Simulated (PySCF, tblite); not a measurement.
# C₆H₁₅GeN: geometry, infrared bands and NMR shifts

Wanted: the infrared bands and NMR shifts of C₆H₁₅GeN (`[CH3][Ge@H]([NH2])[CH]1CCCC1`), by calculation.

The runs use tblite 0.8.0 and PySCF 2.14.0, with density-fitted response routines of our own; the level of theory stands in each step. All values are computed, except where a source is named. Atoms are numbered from 0 throughout.

## (1) Starting geometry

23 atoms, charge 0, multiplicity 1; geometry from: force field or distance geometry start.

Bonds of the start (Å): C0–Ge1 1.94, Ge1–N2 1.82, Ge1–C3 1.96, C3–C4 1.52, C4–C5 1.50, C5–C6 1.51, C6–C7 1.51, C7–C3 1.52, C0–H8 1.10, C0–H9 1.13, C0–H10 1.11, Ge1–H11 1.55, N2–H12 1.05, N2–H13 1.03, C3–H14 1.09, C4–H15 1.10, C4–H16 1.09, C5–H17 1.10, C5–H18 1.12, C6–H19 1.11, C6–H20 1.12, C7–H21 1.11, C7–H22 1.10.

## (2) Optimising the geometry with GFN2-xTB

The job: settings as JSON, then the geometry in Å.

```
{"job": {"kind": "relax", "xc": "GFN2-xTB", "basis": "xTB"}, "charge": 0, "multiplicity": 1}
C     -2.483200    -1.520100    -0.539600
Ge    -1.616700     0.042100     0.206900
N     -2.536900     1.542600    -0.264300
C      0.222200     0.214100    -0.447300
C      1.011700    -1.063100    -0.217800
C      2.432100    -0.594700    -0.097600
C      2.362900     0.767100     0.555000
C      0.913900     1.200600     0.477600
H     -1.767600    -2.340000    -0.683100
H     -3.245700    -1.857900     0.223600
H     -3.028800    -1.267800    -1.470000
H     -1.508300    -0.194700     1.736400
H     -3.523900     1.595800     0.077200
H     -2.011300     2.430800    -0.225600
H      0.254400     0.567700    -1.478800
H      0.918300    -1.761300    -1.059600
H      0.673900    -1.533800     0.709500
H      2.904000    -0.525400    -1.089100
H      3.025200    -1.270200     0.574200
H      3.023300     1.505800     0.058700
H      2.691400     0.706800     1.626000
H      0.449100     1.139900     1.487400
H      0.835200     2.242800     0.123300
```

The run is started by

```console
OMP_NUM_THREADS=1 python probes_run.py task.json out
```

The driver reads the jobs from task.json and runs them one after another.

The log of the run:

```text
step      E/eV     max force
  0    -689.21248    1.642
  1    -689.38083    0.671
  2    -689.42236    0.446
  3    -689.45448    0.562
  4    -689.47762    0.445
  5    -689.49298    0.290
  6    -689.50501    0.319
  7    -689.51572    0.301
  8    -689.52529    0.307
  9    -689.53294    0.256
 10    -689.53814    0.136
 11    -689.54198    0.135
 12    -689.54571    0.191
 13    -689.54942    0.234
 14    -689.55241    0.168
 15    -689.55451    0.097
 16    -689.55632    0.106
 17    -689.55828    0.138
 18    -689.56027    0.141
 19    -689.56216    0.097
 20    -689.56411    0.090
 21    -689.56627    0.142
 22    -689.56841    0.165
 23    -689.57007    0.109
 24    -689.57136    0.080
 25    -689.57277    0.084
 26    -689.57464    0.159
 27    -689.57675    0.166
 28    -689.57860    0.096
 29    -689.58015    0.086
 30    -689.58176    0.114
 31    -689.58358    0.158
 32    -689.58533    0.129
 33    -689.58686    0.085
 34    -689.58846    0.092
 35    -689.59042    0.148
 36    -689.59259    0.165
 37    -689.59444    0.109
 38    -689.59570    0.066
 39    -689.59660    0.063
 40    -689.59734    0.068
 41    -689.59796    0.051
 42    -689.59846    0.048
 43    -689.59890    0.062
 44    -689.59937    0.075
 45    -689.59996    0.052
 46    -689.60073    0.071
 47    -689.60124    0.059
 48    -689.60175    0.059
 49    -689.60205    0.044
 50    -689.60232    0.039
 51    -689.60262    0.053
 52    -689.60294    0.067
 53    -689.60319    0.049
 54    -689.60335    0.032
 55    -689.60352    0.029
 56    -689.60374    0.058
 57    -689.60407    0.080
 58    -689.60443    0.067
 59    -689.60473    0.047
 60    -689.60496    0.034
 61    -689.60517    0.044
 62    -689.60539    0.050
 63    -689.60560    0.037
 64    -689.60580    0.041
 65    -689.60597    0.032
 66    -689.60614    0.036
 67    -689.60632    0.030
 68    -689.60650    0.029
 69    -689.60667    0.031
 70    -689.60683    0.031
 71    -689.60701    0.034
 72    -689.60721    0.032
 73    -689.60746    0.033
 74    -689.60774    0.038
 75    -689.60806    0.040
 76    -689.60838    0.037
 77    -689.60866    0.038
 78    -689.60883    0.028
 79    -689.60905    0.030
 80    -689.60924    0.027
 81    -689.60945    0.030
 82    -689.60962    0.035
 83    -689.60984    0.033
 84    -689.61004    0.039
 85    -689.61025    0.032
 86    -689.61043    0.026
 87    -689.61060    0.026
 88    -689.61081    0.046
 89    -689.61110    0.061
 90    -689.61141    0.055
 91    -689.61159    0.055
 92    -689.61179    0.042
 93    -689.61197    0.028
 94    -689.61217    0.022
 95    -689.61232    0.024
 96    -689.61248    0.031
 97    -689.61260    0.031
 98    -689.61272    0.024
 99    -689.61284    0.031
100    -689.61295    0.027
101    -689.61303    0.016
102    -689.61307    0.016
103    -689.61310    0.014
104    -689.61314    0.014
105    -689.61318    0.011
106    -689.61320    0.012
107    -689.61322    0.009
```

Relaxation path: (not every step is listed)

```tsv
step	energy from step 0 (eV)	largest force (eV/Å)
0	0.0000	1.6423
1	-0.1683	0.6712
2	-0.2099	0.4462
3	-0.2420	0.5620
4	-0.2651	0.4445
5	-0.2805	0.2897
6	-0.2925	0.3194
7	-0.3032	0.3010
8	-0.3128	0.3074
17	-0.3458	0.1380
26	-0.3622	0.1587
35	-0.3779	0.1477
44	-0.3869	0.0753
53	-0.3907	0.0486
62	-0.3929	0.0496
71	-0.3945	0.0341
80	-0.3968	0.0271
89	-0.3986	0.0605
98	-0.4002	0.0242
102	-0.4006	0.0158
103	-0.4006	0.0145
104	-0.4007	0.0141
105	-0.4007	0.0110
106	-0.4007	0.0123
107	-0.4007	0.0093
```

Close pairs (by a distance rule), those that changed most:

```tsv
bond	before (Å)	after (Å)	change (Å)
C0–H9	1.130	1.086	-0.044
C0–Ge1	1.936	1.974	+0.038
N2–H12	1.046	1.010	-0.036
C5–H18	1.122	1.090	-0.033
C6–H20	1.122	1.090	-0.032
Ge1–C3	1.959	1.989	+0.029
C6–C7	1.514	1.541	+0.026
C4–C5	1.500	1.526	+0.026
```

The next job starts from the end point, and lists it.

## (3) Vibrational analysis with GFN2-xTB

The job: settings as JSON, then the geometry in Å.

```
{"job": {"kind": "ir", "xc": "GFN2-xTB", "basis": "xTB"}, "charge": 0, "multiplicity": 1}
C     -2.612394    -1.514130    -0.624944
Ge    -1.677407    -0.025027     0.271841
N     -2.540048     1.497636    -0.259672
C      0.227270     0.179004    -0.262258
C      1.069155    -1.076516    -0.057309
C      2.498344    -0.557301    -0.186189
C      2.469582     0.818438     0.495608
C      0.987882     1.237836     0.541199
H     -2.141470    -2.465465    -0.397209
H     -3.651951    -1.569968    -0.314726
H     -2.587441    -1.367210    -1.700854
H     -1.733363    -0.223640     1.794102
H     -3.541368     1.512625    -0.128917
H     -2.166339     2.369967     0.085547
H      0.259527     0.446437    -1.322455
H      0.838248    -1.857887    -0.781256
H      0.904007    -1.475444     0.946618
H      2.749741    -0.447057    -1.242588
H      3.229420    -1.225865     0.267562
H      3.071611     1.540572    -0.055508
H      2.876401     0.752695     1.504781
H      0.634797     1.240964     1.575919
H      0.831044     2.236320     0.133723
```

The log of the run:

```text
mode    cm-1     km/mol
  1      19.7      0.02
  2      36.2      0.01
  3      88.4      0.09
  4     101.7      0.12
  5     118.9      1.00
  6     168.5      0.43
  7     192.2      2.49
  8     198.6     28.22
  9     229.5      8.40
 10     263.2      1.84
 11     432.2     25.22
 12     520.2    236.84
 13     577.2     40.55
 14     601.3     56.21
 15     614.1     45.59
 16     643.5     20.16
 17     663.4    167.59
 18     724.1     11.90
 19     740.9     41.05
 20     802.7    195.16
 21     806.9     42.71
 22     808.6     56.64
 23     858.5      3.05
 24     942.1      1.86
 25     961.4      2.01
 26     986.1      1.07
 27    1007.6      1.82
 28    1018.0      3.08
 29    1106.5      5.71
 30    1120.0      1.83
 31    1138.1     13.75
 32    1182.1      0.86
 33    1196.1      1.05
 34    1233.0      4.09
 35    1239.2      1.99
 36    1259.6      0.29
 37    1305.9      0.30
 38    1315.8      0.34
 39    1322.6      1.62
 40    1324.6      5.20
 41    1326.7      0.97
 42    1462.3      0.69
 43    1466.7      0.78
 44    1481.2      0.06
 45    1487.4      0.10
 46    1494.7      0.42
 47    1503.2     27.00
 48    1511.3      0.19
 49    1750.5    540.16
 50    2923.8     35.94
 51    2940.8     26.86
 52    2953.7     38.68
 53    2973.2     11.22
 54    2987.8     34.87
 55    2989.8     33.08
 56    2995.3    101.22
 57    3000.1     99.49
 58    3006.2     61.63
 59    3021.4     32.92
 60    3025.0     23.62
 61    3031.3     29.43
 62    3428.0      0.28
 63    3454.5      5.17
```

The strongest bands and the atoms that carry them (share of the mass-weighted mode):

```tsv
cm⁻¹	km/mol	atoms
520	236.8	N2 45 %, H13 21 %, H12 18 %
663	167.6	H11 45 %, N2 16 %, H12 15 %, H13 12 %
803	195.2	H9 26 %, H12 12 %, H10 12 %, H13 11 %
809	56.6	H10 14 %, H19 12 %, H20 12 %, H8 10 %
1750	540.2	H11 98 %
2995	101.2	H20 37 %, H15 21 %, H17 18 %, H22 14 %
3000	99.5	H18 53 %, H19 21 %, H22 15 %
3006	61.6	H19 40 %, H20 27 %, H18 19 %
```

## (4) NMR shieldings: PBE0/pcSseg-1

Same as in step 3 but for these lines:

```diff
@@ -1,2 +1,2 @@
-{"job": {"kind": "ir", "xc": "GFN2-xTB", "basis": "xTB"}, "charge": 0, "multiplicity": 1}
+{"job": {"kind": "nmr", "xc": "PBE0", "basis": "pcSseg-1"}, "charge": 0, "multiplicity": 1}
 C     -2.612394    -1.514130    -0.624944
```

Method: GIAO PBE0/pcSseg-1 NMR shielding, non-relativistic, gas phase.

The log of the run:

```text
coarse grid: 80696 points
cycle   1  E = -2368.4441897344  dE =  2.926e-02  |g| = 1.028e+00  |ddm| = 4.274e+00
cycle   2  E = -2368.3602425796  dE =  8.395e-02  |g| = 1.176e+00  |ddm| = 1.394e+00
cycle   3  E = -2368.5682916176  dE = -2.080e-01  |g| = 1.234e-01  |ddm| = 9.295e-01
cycle   4  E = -2368.5712138970  dE = -2.922e-03  |g| = 4.863e-02  |ddm| = 1.400e-01
cycle   5  E = -2368.5716580607  dE = -4.442e-04  |g| = 9.192e-03  |ddm| = 4.331e-02
cycle   6  E = -2368.5716772810  dE = -1.922e-05  |g| = 1.989e-03  |ddm| = 1.114e-02
cycle   7  E = -2368.5716780785  dE = -7.975e-07  |g| = 7.159e-04  |ddm| = 2.511e-03
final grid: 171864 points
cycle   8  E = -2368.5716556913  dE = -2.565e-08  |g| = 1.005e-03  |ddm| = 3.469e-03
cycle   9  E = -2368.5716554196  dE =  2.716e-07  |g| = 1.461e-03  |ddm| = 2.319e-03
cycle  10  E = -2368.5716559433  dE = -5.237e-07  |g| = 6.362e-05  |ddm| = 1.369e-03
cycle  11  E = -2368.5716559442  dE = -8.918e-10  |g| = 1.625e-05  |ddm| = 6.818e-05
converged SCF energy = -2368.5716559442

GIAO shielding tensors (ppm)
atom      isotropic    diamagn.    paramagn.     s11        s22        s33       span
  0 C      189.040     251.414     -62.374    182.283    188.644    196.194     13.911
  1 Ge    1315.271    2756.166   -1440.896   1261.945   1302.290   1381.577    119.632
  2 N      260.908     317.291     -56.383    224.432    263.859    294.433     70.001
  3 C      152.834     252.203     -99.369    131.295    152.684    174.524     43.229
  4 C      154.282     248.091     -93.808    128.390    165.612    168.845     40.455
  5 C      156.611     248.805     -92.193    130.978    162.862    175.994     45.015
  6 C      160.597     248.439     -87.842    129.670    175.092    177.030     47.361
  7 C      156.485     248.300     -91.815    126.663    164.848    177.943     51.281
  8 H       31.502      31.321       0.181     25.817     29.571     39.117     13.300
  9 H       31.396      28.346       3.050     26.070     28.304     39.814     13.745
 10 H       31.373      30.723       0.650     26.592     28.604     38.923     12.331
 11 H       26.665      30.637      -3.972     20.628     21.864     37.502     16.874
 12 H       32.112      30.059       2.052     23.085     27.954     45.297     22.213
 13 H       31.952      32.716      -0.764     22.454     29.458     43.945     21.491
 14 H       30.608      35.034      -4.425     26.730     29.461     35.635      8.905
 15 H       29.951      32.580      -2.629     23.543     29.805     36.503     12.960
 16 H       30.686      32.863      -2.177     24.723     31.045     36.291     11.568
 17 H       30.258      30.737      -0.479     25.056     27.922     37.795     12.739
 18 H       29.842      29.405       0.437     24.733     27.085     37.707     12.974
 19 H       29.881      29.361       0.520     24.393     27.655     37.595     13.202
 20 H       30.048      29.753       0.295     24.387     27.931     37.826     13.439
 21 H       30.246      32.660      -2.415     23.411     31.485     35.841     12.430
 22 H       29.734      32.215      -2.481     23.468     29.550     36.185     12.717
```

Run time: 50 s. Hardware: 1 thread of Intel Xeon Platinum 8488C, shared host; peak memory 1.1 GiB.

Shifts follow as δ = σ(reference) − σ, with reference shieldings (ppm) from runs at the same level and on the same kind of geometry: 1H TMS 31.72, 13C TMS 186.9, 15N NH3 267.7, 73Ge GeMe4 1331. The references are single molecules in the gas phase, so shifts against H2O, NH3, PH3, H3PO4 or CFCl3 are not on the usual liquid scales and can be off by tens of ppm. Atoms listed in one row are averaged.

```tsv
atoms	environment	σ (ppm)	δ (ppm)
C3	sp3 CH bonded to Ge	152.8	34.1
C4	sp3 CH2 in a ring	154.3	32.6
C7	sp3 CH2 in a ring	156.5	30.4
C5	sp3 CH2 in a ring	156.6	30.3
C6	sp3 CH2 in a ring	160.6	26.3
C0	methyl carbon bonded to Ge	189.0	-2.1
H11	hydrogen on a germanium bonded to 2 C, N	26.66	5.05
H22	hydrogen on an sp3 CH2 in a ring	29.73	1.98
H18	hydrogen on an sp3 CH2 in a ring	29.84	1.88
H19	hydrogen on an sp3 CH2 in a ring	29.88	1.84
H15	hydrogen on an sp3 CH2 in a ring	29.95	1.77
H20	hydrogen on an sp3 CH2 in a ring	30.05	1.67
H21	hydrogen on an sp3 CH2 in a ring	30.25	1.47
H17	hydrogen on an sp3 CH2 in a ring	30.26	1.46
H14	hydrogen on an sp3 CH bonded to Ge	30.61	1.11
H16	hydrogen on an sp3 CH2 in a ring	30.69	1.03
H8, H9, H10	hydrogen on a methyl carbon bonded to Ge	31.42	0.29
H12, H13	hydrogen on a nitrogen bonded to Ge	32.03	-0.31
Ge1	germanium bonded to 2 C, N, H	1315	16
N2	nitrogen bonded to Ge, 2 H	260.9	6.8
```

The run also stored atomic charges by several schemes (e):

```tsv
atoms	Mulliken	IAO	Hirshfeld	ESP fit
C0	-0.55	-0.69	-0.21	-0.54
Ge1	0.83	0.90	0.41	0.59
N2	-0.68	-0.81	-0.34	-1.07
C3	-0.62	-0.35	-0.10	0.23
C4	-0.17	-0.25	-0.08	-0.10
C5	-0.20	-0.26	-0.07	0.01
C6	-0.22	-0.27	-0.07	-0.17
C7	-0.16	-0.26	-0.07	-0.02
```

Mayer bond orders: C0–Ge1 1.00, Ge1–N2 0.92, Ge1–C3 0.87, C3–C4 0.98, C4–C5 1.04, C5–C6 1.04, C6–C7 1.03, C7–C3 1.00.

Ring of atoms C3, C4, C5, C6, C7: NICS(0) -6.0, NICS(1) -4.3, NICS(1)zz -4.5 ppm (means of both faces).

## (5) What came out

| quantity | value |
| --- | --- |
| strongest single infrared mode (GFN2-xTB) | 1750 cm⁻¹, 540 km/mol |
| zero-point energy (GFN2-xTB) | 123.1 kcal/mol |
| 13C shifts against TMS (PBE0/pcSseg-1) | 34.1, 32.6, 30.4, 30.3, 26.3, -2.1 ppm |
| 1H shifts against TMS (PBE0/pcSseg-1, means over atoms taken as alike) | 5.05, 1.98, 1.88, 1.84, 1.77, 1.67, 1.47, 1.46, 1.11, 1.03, 0.29, -0.31 ppm |
| 73Ge shifts against GeMe4 (PBE0/pcSseg-1) | 16 ppm |
| 15N shifts against NH3 (PBE0/pcSseg-1) | 6.8 ppm |

**Reading.** Over 107 steps the energy fell by 0.401 eV; of the close pairs, C0–H9 changed most, 1.130 to 1.086 Å. All 63 modes are real, so the xTB geometry is a minimum. The strongest single mode, at 1750 cm⁻¹, moves mainly H11. Unscaled tight-binding wavenumbers are off by several per cent, some by more. Its intensities can rank the bands wrongly. At PBE0/pcSseg-1: Shielding is most anisotropic at Ge1 (span 120 ppm, paramagnetic term -1441 ppm). Spin-orbit coupling is left out, which matters for shieldings and couplings at and beside the heavy atoms.
